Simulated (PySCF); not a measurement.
# C₃H₆B₂: core binding energies at several levels of theory, part 2 of 3

PySCF 2.14.0. Atoms count from 0. The steps go on from the part before.

## 6. X-ray photoelectron lines: PBE, X2C

Job settings and geometry (Å):

```
{"job": {"kind": "xps", "xc": "PBE"}, "charge": 0, "multiplicity": 1}
B     -1.100324    -0.121752     0.291171
C      0.223645    -0.057070    -0.541840
B      0.692286     1.435298    -0.468855
C      1.213808    -1.089718    -0.319921
C      2.040150    -1.954497    -0.126672
H     -2.026398     0.583442    -0.029960
H     -1.194768    -0.854265     1.245147
H     -0.195259    -0.072124    -1.577457
H      1.777004     1.720801    -0.026033
H     -0.054348     2.301671    -0.857335
H      2.776637    -2.717279     0.043786
```

With the program's defaults for keys left out, this is: delta-SCF UKS PBE, pcX-2 on the ionised atom, pcseg-1 elsewhere, spin-free X2C.

Standard output:

```text
ground state, core basis on atom 0 (B), 131 functions
  cycle   1  E = -167.23693068  |g| = 4.21e-01
  cycle   2  E = -167.21567878  |g| = 4.98e-01
  cycle   3  E = -167.28946353  |g| = 7.48e-02
  cycle   4  E = -167.29026575  |g| = 5.85e-02
  cycle   5  E = -167.29103771  |g| = 1.98e-02
  cycle   6  E = -167.29114747  |g| = 2.97e-03
  cycle   7  E = -167.29114983  |g| = 6.98e-04
  cycle   8  E = -167.29114943  |g| = 1.66e-04
  E(ground) = -167.29061076 Eh
hole in B 1s of atom 0
  cycle   1  E = -159.67601743  |g| = 1.16e+00
  cycle   2  E = -157.17263937  |g| = 2.21e+00
  cycle   3  E = -159.84256960  |g| = 6.25e-01
  cycle   4  E = -159.77674872  |g| = 6.46e-01
  cycle   5  E = -160.07356741  |g| = 2.16e-01
  cycle   6  E = -160.09594523  |g| = 1.75e-01
  cycle   7  E = -160.09094454  |g| = 1.61e-01
  cycle   8  E = -160.10788386  |g| = 7.58e-02
  cycle   9  E = -160.11079983  |g| = 4.82e-02
  cycle  10  E = -160.11263038  |g| = 1.01e-02
  cycle  11  E = -160.11271241  |g| = 1.43e-03
  cycle  12  E = -160.11271454  |g| = 7.72e-04
  cycle  13  E = -160.11271472  |g| = 3.72e-04
  E(ion) = -160.11222714 Eh   <S^2> = 1.0305   hole on atom = 1.000   binding energy = 195.334 eV
ground state, core basis on atom 1 (C), 131 functions
  cycle   1  E = -167.29731429  |g| = 7.24e-02
  cycle   2  E = -167.29708253  |g| = 3.30e-02
  cycle   3  E = -167.29595610  |g| = 7.34e-02
  cycle   4  E = -167.29733573  |g| = 1.14e-02
  cycle   5  E = -167.29736908  |g| = 4.87e-04
  cycle   6  E = -167.29736905  |g| = 1.34e-04
  E(ground) = -167.29718099 Eh
hole in C 1s of atom 1
  cycle   1  E = -156.06394761  |g| = 1.53e+00
  cycle   2  E = -154.79416309  |g| = 2.17e+00
  cycle   3  E = -156.29942030  |g| = 7.95e-01
  cycle   4  E = -156.40854058  |g| = 6.38e-01
  cycle   5  E = -156.62339432  |g| = 8.64e-02
  cycle   6  E = -156.62653525  |g| = 2.88e-02
  cycle   7  E = -156.62703801  |g| = 4.16e-03
  cycle   8  E = -156.62704554  |g| = 1.54e-03
  cycle   9  E = -156.62704654  |g| = 2.74e-04
  E(ion) = -156.62688756 Eh   <S^2> = 0.7595   hole on atom = 1.000   binding energy = 290.353 eV
ground state, core basis on atom 3 (C), 131 functions
  cycle   1  E = -167.30186461  |g| = 7.57e-02
  cycle   2  E = -167.30124151  |g| = 5.55e-02
  cycle   3  E = -167.30020573  |g| = 8.41e-02
  cycle   4  E = -167.30192244  |g| = 1.67e-02
  cycle   5  E = -167.30199725  |g| = 7.00e-04
  cycle   6  E = -167.30199723  |g| = 2.06e-04
  E(ground) = -167.30170090 Eh
hole in C 1s of atom 3
  cycle   1  E = -156.08804929  |g| = 1.53e+00
  cycle   2  E = -154.62264620  |g| = 2.27e+00
  cycle   3  E = -156.21712133  |g| = 9.59e-01
  cycle   4  E = -156.53270376  |g| = 4.38e-01
  cycle   5  E = -156.63562587  |g| = 1.36e-01
  cycle   6  E = -156.64697368  |g| = 3.54e-02
  cycle   7  E = -156.64753486  |g| = 1.19e-02
  cycle   8  E = -156.64761731  |g| = 3.68e-03
  cycle   9  E = -156.64762989  |g| = 1.48e-03
  cycle  10  E = -156.64763418  |g| = 6.29e-04
  cycle  11  E = -156.64763499  |g| = 3.19e-04
  E(ion) = -156.64733806 Eh   <S^2> = 0.7825   hole on atom = 1.000   binding energy = 289.920 eV
ground state, core basis on atom 4 (C), 131 functions
  cycle   1  E = -167.30131789  |g| = 7.71e-02
  cycle   2  E = -167.29929410  |g| = 9.34e-02
  cycle   3  E = -167.29977999  |g| = 8.22e-02
  cycle   4  E = -167.30152158  |g| = 3.48e-03
  cycle   5  E = -167.30152538  |g| = 5.70e-04
  cycle   6  E = -167.30152472  |g| = 1.63e-04
  E(ground) = -167.30111048 Eh
hole in C 1s of atom 4
  cycle   1  E = -156.10108050  |g| = 1.52e+00
  cycle   2  E = -153.86336423  |g| = 2.39e+00
  cycle   3  E = -156.49102310  |g| = 5.25e-01
  cycle   4  E = -156.59837863  |g| = 3.61e-01
  cycle   5  E = -156.65219158  |g| = 2.01e-01
  cycle   6  E = -156.66829808  |g| = 6.05e-02
  cycle   7  E = -156.67016695  |g| = 1.56e-02
  cycle   8  E = -156.67029313  |g| = 4.66e-03
  cycle   9  E = -156.67031273  |g| = 1.28e-03
  cycle  10  E = -156.67031678  |g| = 5.58e-04
  cycle  11  E = -156.67031742  |g| = 1.24e-04
  E(ion) = -156.66990387 Eh   <S^2> = 0.7766   hole on atom = 1.000   binding energy = 289.290 eV
```

Run time: 19 s. Hardware: 1 thread of Arm Neoverse N1, shared host; peak memory 0.49 GiB.

Binding energies by hole, beside the orbital energy of the ground state; the difference holds orbital relaxation and, for a density functional, its self-interaction error:

```csv
hole,stands for,environment,ΔSCF (eV),−ε (eV),⟨S²⟩
B1s on B0,"B0, B2","boron bonded to C, 2 H",195.33 (doubtful),177.9,1.030
C1s on C1,C1,propargylic sp3 CH bonded to 2 B,290.35,269.8,0.759
C1s on C3,C3,alkyne carbon,289.92,269.2,0.783
C1s on C4,C4,terminal alkyne carbon,289.29,268.9,0.777
```

Each hole run stands for the others of its class of like atoms.

Doubtful: the ion did not converge, its hole moved, or its ⟨S²⟩ is well above 0.75.

## 7. Core-electron binding energies: HF, X2C

The job, as its differences from that of step 6:

```diff
@@ -1,2 +1,2 @@
-{"job": {"kind": "xps", "xc": "PBE"}, "charge": 0, "multiplicity": 1}
+{"job": {"kind": "xps", "xc": "HF"}, "charge": 0, "multiplicity": 1}
 B     -1.100324    -0.121752     0.291171
```

Method: delta-SCF UKS HF, pcX-2 on the ionised atom, pcseg-1 elsewhere, spin-free X2C.

Standard output:

```text
ground state, core basis on atom 0 (B), 131 functions
  cycle   1  E = -166.31391733  |g| = 3.98e-01
  cycle   2  E = -166.37922496  |g| = 1.40e-01
  cycle   3  E = -166.38496399  |g| = 7.66e-02
  cycle   4  E = -166.38673179  |g| = 1.79e-02
  cycle   5  E = -166.38683692  |g| = 4.51e-03
  cycle   6  E = -166.38684871  |g| = 1.39e-03
  cycle   7  E = -166.38685066  |g| = 3.32e-04
  E(ground) = -166.38685066 Eh
hole in B 1s of atom 0
  cycle   1  E = -158.76043650  |g| = 1.14e+00
  cycle   2  E = -158.92088536  |g| = 6.61e-01
  cycle   3  E = -159.13653701  |g| = 1.94e-01
  cycle   4  E = -159.15812606  |g| = 3.41e-02
  cycle   5  E = -159.16031408  |g| = 1.88e-02
  cycle   6  E = -159.16126969  |g| = 9.91e-03
  cycle   7  E = -159.16149977  |g| = 5.40e-03
  cycle   8  E = -159.16156729  |g| = 2.62e-03
  cycle   9  E = -159.16158972  |g| = 1.87e-03
  cycle  10  E = -159.16160717  |g| = 1.50e-03
  cycle  11  E = -159.16162020  |g| = 1.31e-03
  cycle  12  E = -159.16163530  |g| = 1.14e-03
  cycle  13  E = -159.16165510  |g| = 8.84e-04
  cycle  14  E = -159.16166873  |g| = 6.53e-04
  cycle  15  E = -159.16167636  |g| = 4.50e-04
  E(ion) = -159.16167636 Eh   <S^2> = 0.8060   hole on atom = 1.000   binding energy = 196.607 eV
ground state, core basis on atom 1 (C), 131 functions
  cycle   1  E = -166.39517076  |g| = 2.63e-02
  cycle   2  E = -166.39524311  |g| = 4.39e-03
  cycle   3  E = -166.39524631  |g| = 3.07e-03
  cycle   4  E = -166.39524871  |g| = 4.02e-04
  E(ground) = -166.39524871 Eh
hole in C 1s of atom 1
  cycle   1  E = -155.15741339  |g| = 1.50e+00
  cycle   2  E = -155.48982411  |g| = 7.92e-01
  cycle   3  E = -155.70320849  |g| = 1.51e-01
  cycle   4  E = -155.71213345  |g| = 5.66e-02
  cycle   5  E = -155.71379480  |g| = 1.53e-02
  cycle   6  E = -155.71412093  |g| = 8.30e-03
  cycle   7  E = -155.71427964  |g| = 3.58e-03
  cycle   8  E = -155.71431678  |g| = 2.27e-03
  cycle   9  E = -155.71433537  |g| = 2.08e-03
  cycle  10  E = -155.71436921  |g| = 1.86e-03
  cycle  11  E = -155.71443063  |g| = 1.42e-03
  cycle  12  E = -155.71449182  |g| = 5.74e-04
  cycle  13  E = -155.71449675  |g| = 2.77e-04
  E(ion) = -155.71449675 Eh   <S^2> = 0.7995   hole on atom = 1.000   binding energy = 290.638 eV
ground state, core basis on atom 3 (C), 131 functions
  cycle   1  E = -166.39940885  |g| = 3.02e-02
  cycle   2  E = -166.39951047  |g| = 5.66e-03
  cycle   3  E = -166.39951701  |g| = 2.89e-03
  cycle   4  E = -166.39951887  |g| = 5.79e-04
  cycle   5  E = -166.39951897  |g| = 2.40e-04
  E(ground) = -166.39951897 Eh
hole in C 1s of atom 3
  cycle   1  E = -155.15847526  |g| = 1.50e+00
  cycle   2  E = -155.36144502  |g| = 9.99e-01
  cycle   3  E = -155.69347367  |g| = 2.29e-01
  cycle   4  E = -155.71566442  |g| = 5.40e-02
  cycle   5  E = -155.71808675  |g| = 2.88e-02
  cycle   6  E = -155.72017635  |g| = 2.70e-02
  cycle   7  E = -155.72362346  |g| = 2.52e-02
  cycle   8  E = -155.73221668  |g| = 1.59e-02
  cycle   9  E = -155.73264673  |g| = 5.91e-03
  cycle  10  E = -155.73277437  |g| = 3.08e-03
  cycle  11  E = -155.73276251  |g| = 3.09e-03
  cycle  12  E = -155.73281045  |g| = 7.03e-04
  cycle  13  E = -155.73281271  |g| = 1.75e-04
  E(ion) = -155.73281271 Eh   <S^2> = 1.2849   hole on atom = 1.000   binding energy = 290.256 eV
ground state, core basis on atom 4 (C), 131 functions
  cycle   1  E = -166.39854881  |g| = 2.53e-02
  cycle   2  E = -166.39859765  |g| = 9.33e-03
  cycle   3  E = -166.39861406  |g| = 5.07e-03
  cycle   4  E = -166.39862004  |g| = 3.14e-04
  E(ground) = -166.39862004 Eh
hole in C 1s of atom 4
  cycle   1  E = -155.17365967  |g| = 1.49e+00
  cycle   2  E = -155.43642595  |g| = 9.34e-01
  cycle   3  E = -155.72383819  |g| = 1.94e-01
  cycle   4  E = -155.74022863  |g| = 5.34e-02
  cycle   5  E = -155.74235002  |g| = 2.57e-02
  cycle   6  E = -155.74436629  |g| = 2.19e-02
  cycle   7  E = -155.74770004  |g| = 1.68e-02
  cycle   8  E = -155.75020534  |g| = 8.57e-03
  cycle   9  E = -155.75039031  |g| = 1.80e-03
  cycle  10  E = -155.75039209  |g| = 1.26e-03
  cycle  11  E = -155.75039552  |g| = 5.74e-04
  cycle  12  E = -155.75039614  |g| = 2.90e-04
  E(ion) = -155.75039614 Eh   <S^2> = 1.0746   hole on atom = 1.000   binding energy = 289.753 eV
```

Run time: 17 s. Hardware: 1 thread of Arm Neoverse N1, shared host; peak memory 0.49 GiB.

The holes in one table. −ε is the ground-state orbital energy:

```csv
hole,stands for,environment,ΔSCF (eV),−ε (eV),⟨S²⟩
B1s on B0,"B0, B2","boron bonded to C, 2 H",196.61,207.5,0.806
C1s on C1,C1,propargylic sp3 CH bonded to 2 B,290.64,305.8,0.800
C1s on C3,C3,alkyne carbon,290.26 (doubtful),305.9,1.285
C1s on C4,C4,terminal alkyne carbon,289.75 (doubtful),305.4,1.075
```

Each hole run stands for the others of its class of like atoms.

Doubtful: the ion did not converge, its hole moved, or its ⟨S²⟩ is well above 0.75.

## 8. Core-electron binding energies: SCAN, X2C

The job, as its differences from that of step 7:

```diff
@@ -1,2 +1,2 @@
-{"job": {"kind": "xps", "xc": "HF"}, "charge": 0, "multiplicity": 1}
+{"job": {"kind": "xps", "basis": "pcX-1"}, "charge": 0, "multiplicity": 1}
 B     -1.100324    -0.121752     0.291171
```

Method: delta-SCF UKS SCAN, pcX-1 on the ionised atom, pcseg-1 elsewhere, spin-free X2C.

Standard output:

```text
ground state, core basis on atom 0 (B), 110 functions
  cycle   1  E = -167.38010605  |g| = 4.04e-01
  cycle   2  E = -167.37654684  |g| = 4.12e-01
  cycle   3  E = -167.42760831  |g| = 6.28e-02
  cycle   4  E = -167.42784563  |g| = 5.88e-02
  cycle   5  E = -167.42873311  |g| = 1.11e-02
  cycle   6  E = -167.42877030  |g| = 2.35e-03
  cycle   7  E = -167.42877072  |g| = 4.95e-04
  E(ground) = -167.43530143 Eh
hole in B 1s of atom 0
  cycle   1  E = -159.79546700  |g| = 1.15e+00
  cycle   2  E = -157.71014066  |g| = 1.99e+00
  cycle   3  E = -159.95915806  |g| = 6.03e-01
  cycle   4  E = -160.11717343  |g| = 3.80e-01
  cycle   5  E = -160.18549840  |g| = 2.38e-01
  cycle   6  E = -160.21695686  |g| = 7.20e-02
  cycle   7  E = -160.21575745  |g| = 9.73e-02
  cycle   8  E = -160.22000749  |g| = 6.30e-02
  cycle   9  E = -160.22273033  |g| = 2.42e-02
  cycle  10  E = -160.22320951  |g| = 5.14e-03
  cycle  11  E = -160.22321460  |g| = 6.47e-03
  cycle  12  E = -160.22324641  |g| = 2.71e-03
  cycle  13  E = -160.22325643  |g| = 9.25e-04
  cycle  14  E = -160.22325883  |g| = 4.84e-04
  E(ion) = -160.22950806 Eh   <S^2> = 1.1914   hole on atom = 1.000   binding energy = 196.080 eV
ground state, core basis on atom 1 (C), 110 functions
  cycle   1  E = -167.43043908  |g| = 2.82e-02
  cycle   2  E = -167.43034147  |g| = 3.13e-02
  cycle   3  E = -167.43056304  |g| = 7.59e-03
  cycle   4  E = -167.43055583  |g| = 8.99e-03
  cycle   5  E = -167.43057860  |g| = 4.91e-04
  cycle   6  E = -167.43057911  |g| = 9.54e-05
  E(ground) = -167.43638610 Eh
hole in C 1s of atom 1
  cycle   1  E = -156.16780377  |g| = 1.51e+00
  cycle   2  E = -155.33290185  |g| = 1.87e+00
  cycle   3  E = -156.48318234  |g| = 6.94e-01
  cycle   4  E = -156.59878007  |g| = 4.96e-01
  cycle   5  E = -156.73087528  |g| = 6.73e-02
  cycle   6  E = -156.73280268  |g| = 2.04e-02
  cycle   7  E = -156.73305673  |g| = 4.76e-03
  cycle   8  E = -156.73308122  |g| = 2.39e-03
  cycle   9  E = -156.73309153  |g| = 1.53e-03
  cycle  10  E = -156.73309937  |g| = 1.01e-03
  cycle  11  E = -156.73310541  |g| = 6.67e-04
  cycle  12  E = -156.73310944  |g| = 3.85e-04
  E(ion) = -156.73730483 Eh   <S^2> = 0.7679   hole on atom = 1.000   binding energy = 291.137 eV
ground state, core basis on atom 3 (C), 110 functions
  cycle   1  E = -167.43169824  |g| = 4.38e-02
  cycle   2  E = -167.43051011  |g| = 8.06e-02
  cycle   3  E = -167.43198194  |g| = 2.38e-02
  cycle   4  E = -167.43212829  |g| = 4.26e-03
  cycle   5  E = -167.43213333  |g| = 4.39e-04
  E(ground) = -167.43801134 Eh
hole in C 1s of atom 3
  cycle   1  E = -156.18536950  |g| = 1.51e+00
  cycle   2  E = -155.13178201  |g| = 1.99e+00
  cycle   3  E = -156.35742212  |g| = 9.07e-01
  cycle   4  E = -156.68219257  |g| = 3.27e-01
  cycle   5  E = -156.74268335  |g| = 9.55e-02
  cycle   6  E = -156.74866439  |g| = 2.48e-02
  cycle   7  E = -156.74931082  |g| = 1.20e-02
  cycle   8  E = -156.74963468  |g| = 8.42e-03
  cycle   9  E = -156.74990967  |g| = 4.54e-03
  cycle  10  E = -156.74997473  |g| = 2.33e-03
  cycle  11  E = -156.74998227  |g| = 7.82e-04
  cycle  12  E = -156.74998329  |g| = 2.86e-04
  E(ion) = -156.75422163 Eh   <S^2> = 0.8623   hole on atom = 1.000   binding energy = 290.721 eV
ground state, core basis on atom 4 (C), 110 functions
  cycle   1  E = -167.43217396  |g| = 6.66e-02
  cycle   2  E = -167.42434380  |g| = 1.84e-01
  cycle   3  E = -167.43323291  |g| = 7.06e-03
  cycle   4  E = -167.43324360  |g| = 4.10e-03
  cycle   5  E = -167.43324792  |g| = 4.50e-04
  E(ground) = -167.43889363 Eh
hole in C 1s of atom 4
  cycle   1  E = -156.20175062  |g| = 1.50e+00
  cycle   2  E = -155.10486702  |g| = 1.95e+00
  cycle   3  E = -156.55580394  |g| = 6.47e-01
  cycle   4  E = -156.69930435  |g| = 3.69e-01
  cycle   5  E = -156.76243018  |g| = 1.29e-01
  cycle   6  E = -156.77194025  |g| = 4.08e-02
  cycle   7  E = -156.77287569  |g| = 1.06e-02
  cycle   8  E = -156.77309995  |g| = 6.91e-03
  cycle   9  E = -156.77325097  |g| = 4.69e-03
  cycle  10  E = -156.77329365  |g| = 1.72e-03
  cycle  11  E = -156.77329690  |g| = 5.98e-04
  cycle  12  E = -156.77329725  |g| = 1.30e-04
  E(ion) = -156.77756148 Eh   <S^2> = 0.8241   hole on atom = 1.000   binding energy = 290.110 eV
```

Run time: 26 s. Hardware: 1 thread of Arm Neoverse N1, shared host; peak memory 0.49 GiB.

Binding energies by hole, beside the orbital energy of the ground state; the difference holds orbital relaxation and, for a density functional, its self-interaction error:

```csv
hole,stands for,environment,ΔSCF (eV),−ε (eV),⟨S²⟩
B1s on B0,"B0, B2","boron bonded to C, 2 H",196.08 (doubtful),180.8,1.191
C1s on C1,C1,propargylic sp3 CH bonded to 2 B,291.14,274.1,0.768
C1s on C3,C3,alkyne carbon,290.72 (doubtful),273.7,0.862
C1s on C4,C4,terminal alkyne carbon,290.11,273.2,0.824
```

Each hole run stands for the others of its class of like atoms.

Doubtful: the ion did not converge, its hole moved, or its ⟨S²⟩ is well above 0.75.

## 9. Core holes by ΔSCF: SCAN, X2C

The job, as its differences from that of step 8:

```diff
@@ -1,2 +1,2 @@
-{"job": {"kind": "xps", "basis": "pcX-1"}, "charge": 0, "multiplicity": 1}
+{"job": {"kind": "xps", "basis": "def2-TZVP"}, "charge": 0, "multiplicity": 1}
 B     -1.100324    -0.121752     0.291171
```

Level: delta-SCF UKS SCAN, def2-TZVP on the ionised atom, pcseg-1 elsewhere, spin-free X2C.

Standard output:

```text
ground state, core basis on atom 0 (B), 117 functions
  cycle   1  E = -167.39167280  |g| = 4.08e-01
  cycle   2  E = -167.38763898  |g| = 4.16e-01
  cycle   3  E = -167.43990774  |g| = 6.49e-02
  cycle   4  E = -167.44017510  |g| = 6.08e-02
  cycle   5  E = -167.44112117  |g| = 1.17e-02
  cycle   6  E = -167.44116033  |g| = 2.47e-03
  cycle   7  E = -167.44116394  |g| = 5.23e-04
  cycle   8  E = -167.44116318  |g| = 1.97e-04
  E(ground) = -167.44756679 Eh
hole in B 1s of atom 0
  cycle   1  E = -159.80435925  |g| = 1.13e+00
  cycle   2  E = -157.79368175  |g| = 1.83e+00
  cycle   3  E = -159.89587817  |g| = 6.70e-01
  cycle   4  E = -160.16752463  |g| = 2.86e-01
  cycle   5  E = -160.15525311  |g| = 3.25e-01
  cycle   6  E = -160.21417736  |g| = 6.79e-02
  cycle   7  E = -160.21682821  |g| = 5.07e-02
  cycle   8  E = -160.21916060  |g| = 2.32e-02
  cycle   9  E = -160.21960845  |g| = 1.40e-02
  cycle  10  E = -160.21970667  |g| = 1.23e-02
  cycle  11  E = -160.21982699  |g| = 2.91e-03
  cycle  12  E = -160.21983847  |g| = 2.62e-03
  cycle  13  E = -160.21984615  |g| = 1.71e-03
  cycle  14  E = -160.21984877  |g| = 5.71e-04
  cycle  15  E = -160.21985002  |g| = 3.44e-04
  E(ion) = -160.22642952 Eh   <S^2> = 1.1802   hole on atom = 1.000   binding energy = 196.497 eV
ground state, core basis on atom 1 (C), 117 functions
  cycle   1  E = -167.44811630  |g| = 1.59e-02
  cycle   2  E = -167.44807234  |g| = 1.95e-02
  cycle   3  E = -167.44817114  |g| = 5.60e-03
  cycle   4  E = -167.44817409  |g| = 4.61e-03
  cycle   5  E = -167.44817973  |g| = 2.26e-04
  E(ground) = -167.45446689 Eh
hole in C 1s of atom 1
  cycle   1  E = -156.18491693  |g| = 1.48e+00
  cycle   2  E = -155.34141818  |g| = 1.78e+00
  cycle   3  E = -156.44292365  |g| = 7.47e-01
  cycle   4  E = -156.61526523  |g| = 4.76e-01
  cycle   5  E = -156.73556392  |g| = 6.62e-02
  cycle   6  E = -156.73748811  |g| = 2.12e-02
  cycle   7  E = -156.73776316  |g| = 5.06e-03
  cycle   8  E = -156.73778929  |g| = 2.57e-03
  cycle   9  E = -156.73780117  |g| = 1.58e-03
  cycle  10  E = -156.73781050  |g| = 1.03e-03
  cycle  11  E = -156.73781653  |g| = 6.89e-04
  cycle  12  E = -156.73782022  |g| = 4.29e-04
  E(ion) = -156.74212380 Eh   <S^2> = 0.7674   hole on atom = 1.000   binding energy = 291.498 eV
ground state, core basis on atom 3 (C), 117 functions
  cycle   1  E = -167.45236243  |g| = 2.09e-02
  cycle   2  E = -167.45210542  |g| = 3.77e-02
  cycle   3  E = -167.45243531  |g| = 1.17e-02
  cycle   4  E = -167.45246983  |g| = 3.17e-03
  cycle   5  E = -167.45247045  |g| = 2.69e-04
  E(ground) = -167.45907384 Eh
hole in C 1s of atom 3
  cycle   1  E = -156.20481817  |g| = 1.47e+00
  cycle   2  E = -155.19272245  |g| = 1.85e+00
  cycle   3  E = -156.29060230  |g| = 9.79e-01
  cycle   4  E = -156.70933787  |g| = 2.65e-01
  cycle   5  E = -156.74821077  |g| = 1.03e-01
  cycle   6  E = -156.75521946  |g| = 2.18e-02
  cycle   7  E = -156.75572641  |g| = 1.14e-02
  cycle   8  E = -156.75603394  |g| = 7.93e-03
  cycle   9  E = -156.75628015  |g| = 4.71e-03
  cycle  10  E = -156.75637350  |g| = 2.28e-03
  cycle  11  E = -156.75638411  |g| = 1.17e-03
  cycle  12  E = -156.75638768  |g| = 6.66e-04
  cycle  13  E = -156.75638862  |g| = 3.56e-04
  E(ion) = -156.76111677 Eh   <S^2> = 0.8574   hole on atom = 1.000   binding energy = 291.106 eV
ground state, core basis on atom 4 (C), 117 functions
  cycle   1  E = -167.45204868  |g| = 3.64e-02
  cycle   2  E = -167.44972866  |g| = 1.01e-01
  cycle   3  E = -167.45238345  |g| = 5.95e-03
  cycle   4  E = -167.45239123  |g| = 2.55e-03
  cycle   5  E = -167.45239216  |g| = 3.00e-04
  E(ground) = -167.45862563 Eh
hole in C 1s of atom 4
  cycle   1  E = -156.21934376  |g| = 1.46e+00
  cycle   2  E = -155.15383569  |g| = 1.79e+00
  cycle   3  E = -156.48896170  |g| = 7.37e-01
  cycle   4  E = -156.71454374  |g| = 3.39e-01
  cycle   5  E = -156.76471097  |g| = 1.47e-01
  cycle   6  E = -156.77701115  |g| = 4.33e-02
  cycle   7  E = -156.77805177  |g| = 1.09e-02
  cycle   8  E = -156.77829722  |g| = 7.36e-03
  cycle   9  E = -156.77848210  |g| = 5.17e-03
  cycle  10  E = -156.77853868  |g| = 2.20e-03
  cycle  11  E = -156.77854411  |g| = 8.07e-04
  cycle  12  E = -156.77854533  |g| = 2.10e-04
  E(ion) = -156.78323674 Eh   <S^2> = 0.8228   hole on atom = 1.000   binding energy = 290.492 eV
```

Run time: 30 s. Hardware: 1 thread of Arm Neoverse N1, shared host; peak memory 0.49 GiB.

Binding energies by hole, beside the orbital energy of the ground state; the difference holds orbital relaxation and, for a density functional, its self-interaction error:

```csv
hole,stands for,environment,ΔSCF (eV),−ε (eV),⟨S²⟩
B1s on B0,"B0, B2","boron bonded to C, 2 H",196.50 (doubtful),180.9,1.180
C1s on C1,C1,propargylic sp3 CH bonded to 2 B,291.50,274.1,0.767
C1s on C3,C3,alkyne carbon,291.11 (doubtful),273.7,0.857
C1s on C4,C4,terminal alkyne carbon,290.49,273.3,0.823
```

Each hole run stands for the others of its class of like atoms.

Doubtful: the ion did not converge, its hole moved, or its ⟨S²⟩ is well above 0.75.

(Part 2 of 3 ends here.)
